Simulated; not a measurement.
# MgZr2N2: a trial structure relaxed, part 4 of 4

Aim: relax a trial structure of MgZr2N2 and see where it ends.

DFT PBE, scalar-relativistic, plane waves, PAW. Earlier steps stand in the parts before.

## (8) What came out

This closing draws on all 4 parts. Changes of volume or cell count from the first structure of part 1.

```
                                                              quantity                                                                      value
                                symmetry at the end (tolerance 0.05 Å)                                               space group P4/mmm (No. 123)
                                                     conventional cell  a = 3.705 Å, b = 3.705 Å, c = 5.856 Å, α = 90.00°, β = 90.00°, γ = 90.00°
                                                                volume                                                              16.08 Å³/atom
energy over the elements (uncorrected; H, N, O, F and Cl as molecules)                                                              +0.86 eV/atom
                                                       gap on the mesh                                                               none (metal)
```

**Reading.** The space group P4/mmm (No. 123) is kept, and the volume per atom grows by 13.4 % from the first guess. The formation energy is positive, so the separate elements lie lower. No finished test with a distortion of lower symmetry is shown, so the end may be a saddle point. Other magnetic orders were not searched.

Cost: 5 of the runs behind this (inputs of 5 atoms) took 2.6 to 64 s of wall time each (median 14 s), on one thread of Intel Xeon Platinum 8488C (Sapphire Rapids). Of these: PBE single point (2 runs), 2.6 to 14 s each; PBE cell relaxation (2 runs), 52 to 64 s each. The times give a sense of scale, and aren't a controlled comparison. The hosts were shared, and the program was a development build.
